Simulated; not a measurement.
**WCl3F: from a guess to a relaxed structure**

The task: take a trial cell of WCl3F to zero force and stress.

Method: DFT PBE, scalar-relativistic, plane waves, PAW.

1 further run of the same task is left out (set aside as unsound or not needed).

## 1. The starting structure

The structure is cubic, space group Pm-3m (No. 221). The conventional cell has a = 4.753 Å, b = 4.753 Å, c = 4.753 Å, α = 90.00°, β = 90.00°, γ = 90.00°. W (site symmetry m-3m) is surrounded by 12 Cl at 3.36 Å. Around Cl (site symmetry 4/mmm) lie 2 F at 2.38 Å and 4 W at 3.36 Å and 8 Cl at 3.36 Å. F (site symmetry m-3m) is surrounded by 6 Cl at 2.38 Å.

Coordinates:

```
W Cl F
1.0
     4.75292    0.00000    0.00000
     0.00000    4.75292    0.00000
     0.00000    0.00000    4.75292
W Cl F
1 3 1
Direct
  0.00000 0.00000 0.00000
  0.00000 0.50000 0.50000
  0.50000 0.00000 0.50000
  0.50000 0.50000 0.00000
  0.50000 0.50000 0.50000
```

Recipe of the guess: species swapped into a database cell of Mn3ZnN (Pm-3m, No. 221), with Cl on the Mn sites, W on the Zn sites and F on the N sites. The dimensions are guesses.

## 2. The guess as it stands, on a coarse mesh

Contents of input.yaml:

```yaml
crystal:
  lattice:
    - [4.75291965, 0.0, 0.0]
    - [0.0, 4.75291965, 0.0]
    - [0.0, 0.0, 4.75291965]
  atoms:
    - { symbol: W, position: [0.0, 0.0, 0.0] }
    - { symbol: Cl, position: [0.0, 0.5, 0.5] }
    - { symbol: Cl, position: [0.5, 0.0, 0.5] }
    - { symbol: Cl, position: [0.5, 0.5, 0.0] }
    - { symbol: F, position: [0.5, 0.5, 0.5] }
basis:
  ecutwfc: 420
kpoints:
  mp_grid: { grid: [4, 4, 4] }
hamiltonian:
  xc: pbe
scf:
  occupations: { method: gaussian, width: 0.1 }
  lower_state_search: "off"
output:
  forces: true
  stress: true
  eigenvalues: true
```

Run with:

```console
dft run input.yaml --threads 1 --pin off --max-ram 2560MiB --backend cpu --events-out ev --progress --plain --runs-dir out
```

Log, cut to the lines that bear on the results:

```text
Warning: RAYON_NUM_THREADS=1 ignored (pool sized by the plan → 1); use --threads N
[...]
Pseudopotentials: kind: paw
Pseudopotential: W, paw, valence charge 14, recommended cutoff 420 eV (normal), W.paw
Pseudopotential: Cl, paw, valence charge 7, recommended cutoff 420 eV (normal), Cl.paw
Pseudopotential: F, paw, valence charge 7, recommended cutoff 420 eV (normal), F.paw
Functional definition: PBE
[...]
Crystal: 5 atoms, lattice volume = 107.370 Å³
Basis set: ecut = 420 eV, 2103 PW (Γ), exchange–correlation on 64×64×64 points (8 copies of the dense FFT grid, shifted against one another)
Bands: 26, of which v1, the nominal top of the filled ones, is band 21 counted from 1 (20 counted from 0)
Symmetry: 48 space group operations
Space group: Pm-3m (ITA 221), of the structure as read, at distance tolerance 4.8e-5 Å
k-points: 10 of 64
[...]
SCF iter   1: F=—  HF=-14421.341913 eV  |F-HF|=—  |Δ(HF+E_count)|=         —  Δρ=1.13e-2  dr2=6.26e-2  ethr=1.77e-3  ⟨swp⟩=6.0  Hψ=2410  notcnv=0  defer=6
[...]
SCF iter   7: F=-14421.338186 eV  HF=-14421.338186 eV  |F-HF|=2.92e-9  |Δ(HF+E_count)|=   2.68e-7  Δρ=2.91e-6  dr2=1.35e-8  ethr=2.38e-10  ⟨swp⟩=9.0  Hψ=1320  notcnv=0
[...]
SCF converged after 7 iterations
Free energy (F): -14421.338186 eV
[...]
E sigma→0 (E₀):  -14421.314499 eV
Entropy (-TS):   -0.047373 eV (-9.475 meV/atom)
Fermi energy:    5.615220 eV
[...]
--- Forces (eV/Å), atoms counted from 1 ---
  atom   1  W     -0.00000000     0.00000000    -0.00000000
  atom   2  Cl     0.00000000    -0.00000000    -0.00000000
  atom   3  Cl    -0.00000000    -0.00000000     0.00000000
  atom   4  Cl     0.00000000    -0.00000000    -0.00000000
  atom   5  F      0.00000000    -0.00000000     0.00000000
[...]
--- Stress (GPa, compression-positive) ---
       -6.527300      -0.000000       0.000000
        0.000000      -6.527300      -0.000000
        0.000000      -0.000000      -6.527300
  P = ⅓ Tr σ = -6.5273 GPa (-65.273 kbar)
--- Band table (eV; the first three rows and the last of 10) ---
[...]
```

Wall time 2.5 s (1 thread of Intel Xeon Platinum 8259CL at 2.50GHz (Skylake/Cascade Lake), shared host); peak memory 0.38 GiB.

Read-out: pressure -6.5 GPa, largest force 0.00 eV/Å, gap on this mesh none (metal). The relaxation goes to the converged mesh at once.

## 3. Full relaxation

Contents of input.yaml:

```yaml
crystal:
  lattice:
    - [4.75291965, 0.0, 0.0]
    - [0.0, 4.75291965, 0.0]
    - [0.0, 0.0, 4.75291965]
  atoms:
    - { symbol: W, position: [0.0, 0.0, 0.0], spin: 3.83 }
    - { symbol: Cl, position: [0.0, 0.5, 0.5], spin: -0.13 }
    - { symbol: Cl, position: [0.5, 0.0, 0.5], spin: -0.13 }
    - { symbol: Cl, position: [0.5, 0.5, 0.0], spin: -0.13 }
    - { symbol: F, position: [0.5, 0.5, 0.5], spin: -0.13 }
basis:
  ecutwfc: 420
kpoints:
  mp_grid: { grid: [8, 8, 8] }
hamiltonian:
  xc: pbe
scf:
  occupations: { method: gaussian, width: 0.1 }
output:
  forces: true
  stress: true
  eigenvalues: true
  populations: true
  write_density: true
  write_potential: true
  elf: true
  volumetric_format: npy
magnetization:
  spin_polarized: true
relax:
  adjacent_minimum: "off"
  f_tol: 0.01
  max_steps: 80
  cell: { stress_tol: 0.05 }
```

Run with:

```console
dft run input.yaml --threads 1 --pin off --max-ram 2560MiB --backend cpu --events-out ev --progress --plain --runs-dir out
```

Log:

```text
Warning: RAYON_NUM_THREADS=1 ignored (pool sized by the plan → 1); use --threads N
Engine: dft, x86_64-unknown-linux-gnu
Pseudopotentials: kind: paw
Pseudopotential: W, paw, valence charge 14, recommended cutoff 420 eV (normal), W.paw
Pseudopotential: Cl, paw, valence charge 7, recommended cutoff 420 eV (normal), Cl.paw
Pseudopotential: F, paw, valence charge 7, recommended cutoff 420 eV (normal), F.paw
Functional definition: PBE
  parameter kappa = 0.804
  parameter beta = 0.06672455060314922
  exchange = pbe_x(kappa = kappa, mu = beta*pi^2/3)
  correlation = pbe_c(beta = beta)
Crystal: 5 atoms, lattice volume = 107.370 Å³
Basis set: ecut = 420 eV, 2103 PW (Γ), exchange–correlation on 64×64×64 points (8 copies of the dense FFT grid, shifted against one another)
Bands: 29, of which v1, the nominal top of the filled ones, is band 21 counted from 1 (20 counted from 0)
Symmetry: 48 space group operations
Space group: Pm-3m (ITA 221), of the structure as read, at distance tolerance 4.8e-5 Å
Magnetic group: BNS 221.92 (UNI 1594), of the structure as read, at distance tolerance 4.8e-5 Å
k-points: 35 of 512
Non-local potential: W, projectors of the file, l = 0: 3, l = 1: 2, l = 2: 2, l = 3: 1
Non-local potential: Cl, projectors of the file, l = 0: 2, l = 1: 2, l = 2: 2
Non-local potential: F, projectors of the file, l = 0: 2, l = 1: 2, l = 2: 1
PAW form: soft (Blöchl's): semilocal exchange-correlation on the pseudo side does not see the compensation charge
PAW one-centre angular grid: W, 590 points (default); XC on 64 Gauss nodes
PAW one-centre angular grid: Cl, 110 points (default); XC on 64 Gauss nodes
PAW one-centre angular grid: F, 110 points (default); XC on 64 Gauss nodes
Starting moments: Σ|m| = 4.35 μB on 5 of 5 sites
Initial wavefunctions: pseudopotential atomic-orbital guess
Functional: x = pbe(κ = 0.804, μ = 0.2195149727645171), c = pbe(β = 0.06672455060314922)
SCF iter   1: F=—  HF=-14424.530465 eV  |F-HF|=—  |Δ(HF+E_count)|=         —  Δρ=6.71e-2 (↑6.71e-2 ↓5.13e-2)  dr2=1.94e1  dr2_m=2.24e-1  M=4.305 μB ∫|m|=4.949 μB  β_m=0.30  ethr=3.10e-3  ⟨swp⟩=6.2  Hψ=9164  notcnv=0
Mixer restart at iter 1: flushing history
preconditioner: auto → Kerker (q_TF=auto, 2.333 Å⁻¹)  [metal: Δε(μ)=0.001 eV  Ē_g=8.247 eV  σ=0.100 eV  W_gap=0.01  n_scr=26 (ndim 8)  ℏωp=20.9 eV  f_vac=0.000  D(μ)=7.65/eV (n_scr^D=80)]
spin=Collinear: Kerker preconditioning applied to the charge; magnetization (m = ρ↑ − ρ↓) channel mixes plain (no charge-response kernel on spin).
SCF iter   2: F=—  HF=-14423.481627 eV  |F-HF|=—  |Δ(HF+E_count)|=    1.05e0  Δρ=3.21e-2 (↑3.21e-2 ↓2.19e-2)  dr2=6.47e0  dr2_m=7.81e-2  M=4.284 μB ∫|m|=4.847 μB  β_m=0.44  ethr=3.10e-3  ⟨swp⟩=2.6  Hψ=4289  notcnv=0  defer=126
SCF iter   3: F=—  HF=-14422.483714 eV  |F-HF|=—  |Δ(HF+E_count)|=   9.98e-1  Δρ=1.26e-2 (↑1.26e-2 ↓1.03e-2)  dr2=6.25e-1  dr2_m=1.88e-2  M=4.221 μB ∫|m|=4.511 μB  β_m=0.68  ethr=3.10e-3  ⟨swp⟩=2.8  Hψ=4250  notcnv=0  defer=134
SCF iter   4: F=—  HF=-14422.709425 eV  |F-HF|=—  |Δ(HF+E_count)|=   2.26e-1  Δρ=7.37e-3 (↑7.37e-3 ↓4.09e-3)  dr2=1.36e-1  dr2_m=9.85e-3  M=3.987 μB ∫|m|=4.274 μB  β_m=0.84  ethr=1.49e-3  ⟨swp⟩=2.2  Hψ=4229  notcnv=0  defer=118
SCF iter   5: F=—  HF=-14422.851259 eV  |F-HF|=—  |Δ(HF+E_count)|=         —  Δρ=6.40e-3 (↑4.21e-3 ↓6.40e-3)  dr2=1.08e-1  dr2_m=1.28e-2  M=3.674 μB ∫|m|=4.395 μB  β_m=0.84  ethr=3.23e-4  ⟨swp⟩=2.7  Hψ=3424  notcnv=0  defer=118
Mixer restart at iter 5: flushing history
SCF iter   6: F=—  HF=-14422.870788 eV  |F-HF|=—  |Δ(HF+E_count)|=   1.95e-2  Δρ=3.01e-3 (↑3.01e-3 ↓1.82e-3)  dr2=1.69e-2  dr2_m=1.29e-3  M=3.675 μB ∫|m|=4.442 μB  β_m=0.85  ethr=2.56e-4  ⟨swp⟩=2.2  Hψ=3884  notcnv=0  defer=103
SCF iter   7: F=—  HF=-14422.866001 eV  |F-HF|=—  |Δ(HF+E_count)|=   4.79e-3  Δρ=1.03e-3 (↑1.03e-3 ↓9.02e-4)  dr2=2.56e-3  dr2_m=2.72e-4  M=3.708 μB ∫|m|=4.458 μB  β_m=0.82  ethr=4.01e-5  ⟨swp⟩=2.0  Hψ=3517  notcnv=0  defer=103
SCF iter   8: F=—  HF=-14422.867726 eV  |F-HF|=—  |Δ(HF+E_count)|=   1.72e-3  Δρ=1.19e-3 (↑8.82e-4 ↓1.19e-3)  dr2=2.72e-3  dr2_m=6.11e-4  M=3.767 μB ∫|m|=4.445 μB  β_m=0.91  ethr=6.09e-6  ⟨swp⟩=2.0  Hψ=3111  notcnv=0  defer=103
SCF iter   9: F=—  HF=-14422.868717 eV  |F-HF|=—  |Δ(HF+E_count)|=   9.91e-4  Δρ=3.19e-4 (↑3.19e-4 ↓2.58e-4)  dr2=2.41e-4  dr2_m=4.61e-5  M=3.761 μB ∫|m|=4.440 μB  β_m=0.95  ethr=6.09e-6  ⟨swp⟩=1.7  Hψ=2590  notcnv=0  defer=103
SCF iter  10: F=—  HF=-14422.868928 eV  |F-HF|=—  |Δ(HF+E_count)|=   2.11e-4  Δρ=1.10e-4 (↑8.69e-5 ↓1.10e-4)  dr2=2.56e-5  dr2_m=5.32e-6  M=3.765 μB ∫|m|=4.436 μB  β_m=0.98  ethr=5.74e-7  ⟨swp⟩=2.2  Hψ=2937  notcnv=0  defer=103
SCF iter  11: F=—  HF=-14422.868958 eV  |F-HF|=—  |Δ(HF+E_count)|=   2.93e-5  Δρ=4.16e-5 (↑2.51e-5 ↓4.16e-5)  dr2=4.18e-6  dr2_m=5.73e-7  M=3.766 μB ∫|m|=4.435 μB  β_m=0.99  ethr=6.09e-8  ⟨swp⟩=2.2  Hψ=3080  notcnv=0  defer=103
SCF iter  12: F=—  HF=-14422.868959 eV  |F-HF|=—  |Δ(HF+E_count)|=   8.30e-7  Δρ=5.51e-6 (↑5.51e-6 ↓5.42e-6)  dr2=9.74e-8  dr2_m=1.88e-9  M=3.766 μB ∫|m|=4.435 μB  β_m=0.99  ethr=9.94e-9  ⟨swp⟩=2.0  Hψ=3001  notcnv=0  defer=103
SCF iter  13: F=—  HF=-14422.868959 eV  |F-HF|=—  |Δ(HF+E_count)|=   1.13e-7  Δρ=6.53e-6 (↑4.44e-6 ↓6.53e-6)  dr2=1.31e-7  dr2_m=5.65e-9  M=3.765 μB ∫|m|=4.435 μB  β_m=1.00  ethr=2.32e-10  ⟨swp⟩=2.0  Hψ=3199  notcnv=0  defer=103
SCF iter  14: F=-14422.868959 eV  HF=-14422.868959 eV  |F-HF|=1.73e-8  |Δ(HF+E_count)|=   9.59e-9  Δρ=2.30e-6 (↑1.61e-6 ↓2.30e-6)  dr2=1.90e-8  dr2_m=1.45e-9  M=3.765 μB ∫|m|=4.435 μB  ethr=2.32e-10  ⟨swp⟩=8.7  Hψ=11586  notcnv=0
SCF 1 converged in 14 iterations: F = -14422.868959 eV  dr2 = 1.90e-8
relax step   1: F+E_penalty+E_count = -14422.86895872 eV  Δ(F+E_penalty+E_count) = +0.000e0 eV  max|allowed force component| = 9.808e-30 eV/Å  Δτ_max = 0.0000 Å  P = -3.174 GPa  Ω = 107.370 Å³  (14 SCF iters, dr2 threshold 1.00e-7 eV, accepted)
[... from here on, the SCF cycles and remarks between the steps are left out ...]
relax step   2: F+E_penalty+E_count = -14422.95928342 eV  Δ(F+E_penalty+E_count) = -9.032e-2 eV  max|allowed force component| = 3.537e-30 eV/Å  Δτ_max = 0.0000 Å  P = -0.423 GPa  Ω = 100.217 Å³  energy of the carried Pulay correction = +5.807e-3 eV  (10 SCF iters, dr2 threshold 5.00e-7 eV, accepted)
relax step   3: F+E_penalty+E_count = -14422.96127577 eV  Δ(F+E_penalty+E_count) = -1.992e-3 eV  max|allowed force component| = 1.068e-29 eV/Å  Δτ_max = 0.0000 Å  P = +0.069 GPa  Ω = 99.203 Å³  energy of the carried Pulay correction = +6.663e-3 eV  (10 SCF iters, dr2 threshold 4.46e-7 eV, accepted)
relax step   4: F+E_penalty+E_count = -14422.96119009 eV  Δ(F+E_penalty+E_count) = +8.568e-5 eV  max|allowed force component| = 3.124e-29 eV/Å  Δτ_max = 0.0000 Å  P = +0.001 GPa  Ω = 99.339 Å³  energy of the carried Pulay correction = +6.548e-3 eV  (10 SCF iters, dr2 threshold 1.18e-8 eV, accepted)
relax step   5: F+E_penalty+E_count = -14422.95713204 eV  Δ(F+E_penalty+E_count) = +4.058e-3 eV  max|allowed force component| = 1.935e-29 eV/Å  Δτ_max = 0.0000 Å  P = -0.090 GPa  Ω = 99.339 Å³  stress off target by 9.01e-2 GPa  SCF on the basis re-selected at this cell (its energy is not comparable with the rows above)  (13 SCF iters)
relax step   6: F+E_penalty+E_count = -14422.95733416 eV  Δ(F+E_penalty+E_count) = -2.021e-4 eV  max|allowed force component| = 3.445e-30 eV/Å  Δτ_max = 0.0000 Å  P = +0.001 GPa  Ω = 99.157 Å³  energy of the carried Pulay correction = +1.514e-4 eV  (10 SCF iters, dr2 threshold 2.03e-8 eV, accepted)
relax step   7: F+E_penalty+E_count = -14422.95719315 eV  Δ(F+E_penalty+E_count) = +1.410e-4 eV  max|allowed force component| = 2.369e-29 eV/Å  Δτ_max = 0.0000 Å  P = -0.001 GPa  Ω = 99.157 Å³  stress off target by 1.04e-3 GPa  SCF on the basis re-selected at this cell (its energy is not comparable with the rows above)  (8 SCF iters)
basis re-selected at this cell: Δ(F+E_penalty+E_count) = +1.410e-4 eV, ΔP = -0.002 GPa vs the last step (what re-selecting the basis moved, of the pressure what is left beyond the Pulay correction that the steps carried, after the strain that the cell walked since its last selection, with what the two solves' SCF thresholds leave and, on support functions, any second-order correction that the steps lacked; it is no measure of the basis error at this ecutwfc). This SCF's stress stands 1.04e-3 GPa from its target on what of the cell is left free (relax.cell.stress_tol is 5.00e-2 GPa) and its largest allowed force component is 2.37e-29 eV/Å (relax.f_tol is 1.00e-2 eV/Å): within both
SCF converged after 8 iterations
Magnetization: 3.7484 μB (22.8742 up, 19.1258 down)
Absolute magnetization: 4.3139 μB (∫|ρ↑−ρ↓|, with the PAW one-centre terms)
Spin contamination: 0.2908 ħ² per cell (⟨S²⟩ above its minimum at these occupations)
Per-site moments (μB) at R_I (Å): [(3.3909764125525244, 1.3500506024155463), (-0.05426308671555181, 0.9546299359130164), (-0.05426308671555172, 0.9546299359130164), (-0.05426308671555149, 0.9546299359130164), (-0.08071590462998239, 0.9546299359130164)]
Free energy (F): -14422.957193 eV
Harris-Foulkes:  -14422.957193 eV  (|F-HF|=2.18e-11)
Internal energy: -14422.917991 eV  (E = F + TS)
E sigma→0 (E₀):  -14422.937592 eV
Entropy (-TS):   -0.039203 eV (-7.841 meV/atom)
Fermi energy:    6.663940 eV
--- Per-component energies (eV) ---
  E_band       = -312.126297
  E_kinetic    = 1129.469001
  E_local      = -2270.941657  (includes V_loc(G=0)·N_el)
  E_nonlocal   = 165.354755
  E_hartree    = 770.699680
  E_xc         = -659.596995
  E_vxc        = -696.075818  (∫ρ·V_xc dr)
  E_paw        = -10740.221291  (= ΣΔE_a)
  E_vpaw       = -181.334130  (= ΣTr[D̂ρ^β])
  E_aug_tail   = 0.002185  (compensation charges beyond the density's cutoff)
  E_ewald      = -2817.683668
  E_smearing   = -0.039203  (= −TS)
  E_closure    = 0.000000  (closes the sum)
  Σ components = -14422.957193   (vs F -14422.957193, Δ=0.00e0)
--- Forces (eV/Å), atoms counted from 1 ---
  atom   1  W      0.00000000    -0.00000000    -0.00000000
  atom   2  Cl    -0.00000000    -0.00000000    -0.00000000
  atom   3  Cl     0.00000000     0.00000000     0.00000000
  atom   4  Cl    -0.00000000     0.00000000     0.00000000
  atom   5  F      0.00000000     0.00000000     0.00000000
  max |Σ_I F_I| component: 2.88e-29 eV/Å
--- Stress (GPa, compression-positive) ---
       -0.001039      -0.000000       0.000000
       -0.000000      -0.001039       0.000000
        0.000000       0.000000      -0.001039
  P = ⅓ Tr σ = -0.0010 GPa (-0.010 kbar)
--- Band table (eV; the first three rows and the last of 70) ---
  k-point 0 ↑: bands = ["-68.3184", "-32.7612", "-32.7612", "-32.7612", "-16.3150", "-8.4985", "-7.6899", "-7.6899", "0.1876", "0.1876", "0.1876", "3.8530", "3.8530", "3.8530", "4.1993", "4.1993", "4.1993", "5.3564", "5.3564", "5.3894", "5.7526", "5.7526", "5.7526", "7.1367", "7.1367", "7.1367", "14.9749", "14.9749", "15.2297"]
[... 3 lines left out ...]
--- Relaxed structure (5 steps of the walk, 5 accepted, 2 SCFs on fresh bases) ---
  F+E_penalty+E_count = -14422.95719315 eV   max|allowed force component| = 2.369e-29 eV/Å   (the final SCF, on the basis selected at the relaxed cell)
  cell:  # Å, volume = 99.1570 Å³
    - [4.628508780184322, 6.740754805355325e-34, -1.1555579666323415e-33]
    - [5.456801509097168e-34, 4.628508780184322, 0.0]
    - [-1.1555579666323415e-33, 0.0, 4.628508780184322]
  atoms:
    - { symbol: W, position: [-1.5803184855247347e-34, 1.9416306178936778e-36, 1.0299084147117721e-35] }
    - { symbol: Cl, position: [1.7559094283699274e-35, 0.5, 0.5] }
    - { symbol: Cl, position: [0.5, 2.9968646492846975e-36, 0.5] }
    - { symbol: Cl, position: [0.5, 0.5, -4.8962859060007666e-36] }
    - { symbol: F, position: [0.5, 0.5, 0.5] }
--- Löwdin populations: 5 sites ---
  site symbol       q [e]    m [muB]
     0      W     13.0223     4.0002
     1     Cl      7.1736    -0.0758
     2     Cl      7.1736    -0.0758
     3     Cl      7.1736    -0.0758
     4      F      7.2913    -0.0758
  spilling = 0.003940 (of n_electrons = 42.000000)
```

Wall time 2.1 min (1 thread of Intel Xeon Platinum 8259CL at 2.50GHz (Skylake/Cascade Lake), shared host); peak memory 0.53 GiB.

Relaxation path:

| step | energy from step 1 (eV/cell) | largest force component (eV/Å) | pressure (GPa) | volume (Å³) |
| --- | --- | --- | --- | --- |
| 1 | 0.0000 | 0.0000 | -3.17 | 107.37 |
| 2 | -0.0903 | 0.0000 | -0.42 | 100.22 |
| 3 | -0.0923 | 0.0000 | 0.07 | 99.20 |
| 4 | -0.0922 | 0.0000 | 0.00 | 99.34 |
| 5 | -0.0882 | 0.0000 | -0.09 | 99.34 |
| 6 | -0.0884 | 0.0000 | 0.00 | 99.16 |
| 7 | -0.0882 | 0.0000 | 0.00 | 99.16 |

Step 1 is the start. Steps 5, 7 each repeat the geometry before them on a plane-wave basis chosen anew, so the energy can jump there without any move.

|  | before | after | change |
| --- | --- | --- | --- |
| a (Å) | 4.753 | 4.629 | -2.6 % |
| b (Å) | 4.753 | 4.629 | -2.6 % |
| c (Å) | 4.753 | 4.629 | -2.6 % |
| volume (Å³/atom) | 21.47 | 19.83 | -7.6 % |
| shortest distance (Å) | 2.376 | 2.314 | -2.6 % |
| space group (0.01 Å) | Pm-3m | Pm-3m | same |

The run keeps the 48 symmetry operations of the start, so it could not have lowered the symmetry.

By site:

```csv
atom,moment in the atom's sphere (μB),Löwdin electrons
W1,3.39,13.02
Cl2,-0.05,7.17
Cl3,-0.05,7.17
Cl4,-0.05,7.17
F5,-0.08,7.29
```

The Löwdin counts miss 0.17 of the 42 electrons, which the atomic orbitals do not span, so they are no charges.

Density in a lattice plane of the grid's cell (edges 4.63 and 4.63 Å, at 0.500 of the third edge), which holds Cl and F.

Ten even steps from ' ' (-0.25 e/Å³) to '@' (14.02 e/Å³):
```
                  ....      ....                
                  ..............                
                      ......                    
                                                
                                                
                                                
....                    ..                    ..
........            ..::--::..            ......
    ....          ..--**##**--..          ....  
    ....          ..==%%@@%%==..          ....  
    ....          ..--**##**--..          ....  
........            ..::--::..            ......
....                    ..                    ..
                                                
                                                
                                                
                      ......                    
                  ..............                
                  ....      ....                
                  ....      ....                
```
Columns run along the first of these edges and rows up along the second, over one cell in 24 and 20 even steps from the bottom left corner. Atoms in the plane (fractional): Cl at (0.00, 0.50), Cl at (0.50, 1.00), F at (0.50, 0.50).

ELF in the same plane.

Ten even steps from '0' (0.02) to '9' (0.88):
```
000014799986468999741000
000002689998889998620000
110001368999999986310001
443100024677777642000134
887420000122222100002478
999852000112221100025899
999984101467776410148999
889996113788888731169998
568996215887778851269986
247997216986468961279974
568996215887778851269986
889996113788888731169998
999984101467776410148999
999852000112221100025899
887420000122222100002478
443100024677777642000134
110001368999999986310001
000002689998889998620000
000014799986468999741000
000025899974247999852000
```
Columns run along the first of these edges and rows up along the second, over one cell in 24 and 20 even steps from the bottom left corner. Atoms in the plane (fractional): Cl at (0.00, 0.50), Cl at (0.50, 1.00), F at (0.50, 0.50).

Both are smooth fields of the valence electrons: close to the nuclei they are not physical.

Spin density (up less down) in a lattice plane of the grid's cell (edges 4.63 and 4.63 Å, at 0.500 of the third edge), which holds Cl and F.

Ten even steps from ' ' (-0.22 e/Å³) to '@' (0.01 e/Å³):
```
@@@@@@@@@@@@@@@@@@%%%%@@@@@@%%%%@@@@@@@@@@@@@@@@
@@@@@@@@@@@@@@@@@@%%%%%%%%%%%%%%@@@@@@@@@@@@@@@@
@@@@@@@@@@@@@@@@@@@@@@%%%%%%@@@@@@@@@@@@@@@@@@@@
@@@@@@@@@@@@@@@@@@@@@@@@@@@@@@@@@@@@@@@@@@@@@@@@
@@@@@@@@@@@@@@@@@@@@@@@@@@@@@@@@@@@@@@@@@@@@@@@@
@@@@@@@@@@@@@@@@@@@@@@@@@@@@@@@@@@@@@@@@@@@@@@@@
@@@@@@@@@@@@@@@@@@@@@@@@@@@@@@@@@@@@@@@@@@@@@@@@
@@%%%%%%@@@@@@@@@@@@%%##**##%%@@@@@@@@@@@@%%%%%%
@@@@%%%%@@@@@@@@@@%%**--::--**%%@@@@@@@@@@%%%%@@
@@@@%%%%@@@@@@@@@@%%++..  ..++%%@@@@@@@@@@%%%%@@
@@@@%%%%@@@@@@@@@@%%**--::--**%%@@@@@@@@@@%%%%@@
@@%%%%%%@@@@@@@@@@@@%%##**##%%@@@@@@@@@@@@%%%%%%
@@@@@@@@@@@@@@@@@@@@@@@@@@@@@@@@@@@@@@@@@@@@@@@@
@@@@@@@@@@@@@@@@@@@@@@@@@@@@@@@@@@@@@@@@@@@@@@@@
@@@@@@@@@@@@@@@@@@@@@@@@@@@@@@@@@@@@@@@@@@@@@@@@
@@@@@@@@@@@@@@@@@@@@@@@@@@@@@@@@@@@@@@@@@@@@@@@@
@@@@@@@@@@@@@@@@@@@@@@%%%%%%@@@@@@@@@@@@@@@@@@@@
@@@@@@@@@@@@@@@@@@%%%%%%%%%%%%%%@@@@@@@@@@@@@@@@
@@@@@@@@@@@@@@@@@@%%%%@@@@@@%%%%@@@@@@@@@@@@@@@@
@@@@@@@@@@@@@@@@@@%%@@@@@@@@@@%%@@@@@@@@@@@@@@@@
```
Columns run along the first of these edges and rows up along the second, over one cell in 24 and 20 even steps from the bottom left corner. Atoms in the plane (fractional): Cl at (0.00, 0.50), Cl at (0.50, 1.00), F at (0.50, 0.50).

The highest ELF values outside the cores: 0.88 in the shell around Cl, 0.8 Å from Cl; 0.88 beside Cl, off the lines to its neighbours, 0.8 Å from Cl; 0.81 in the shell around F, 0.6 Å from F.

(Continued in part 2 of 2.)
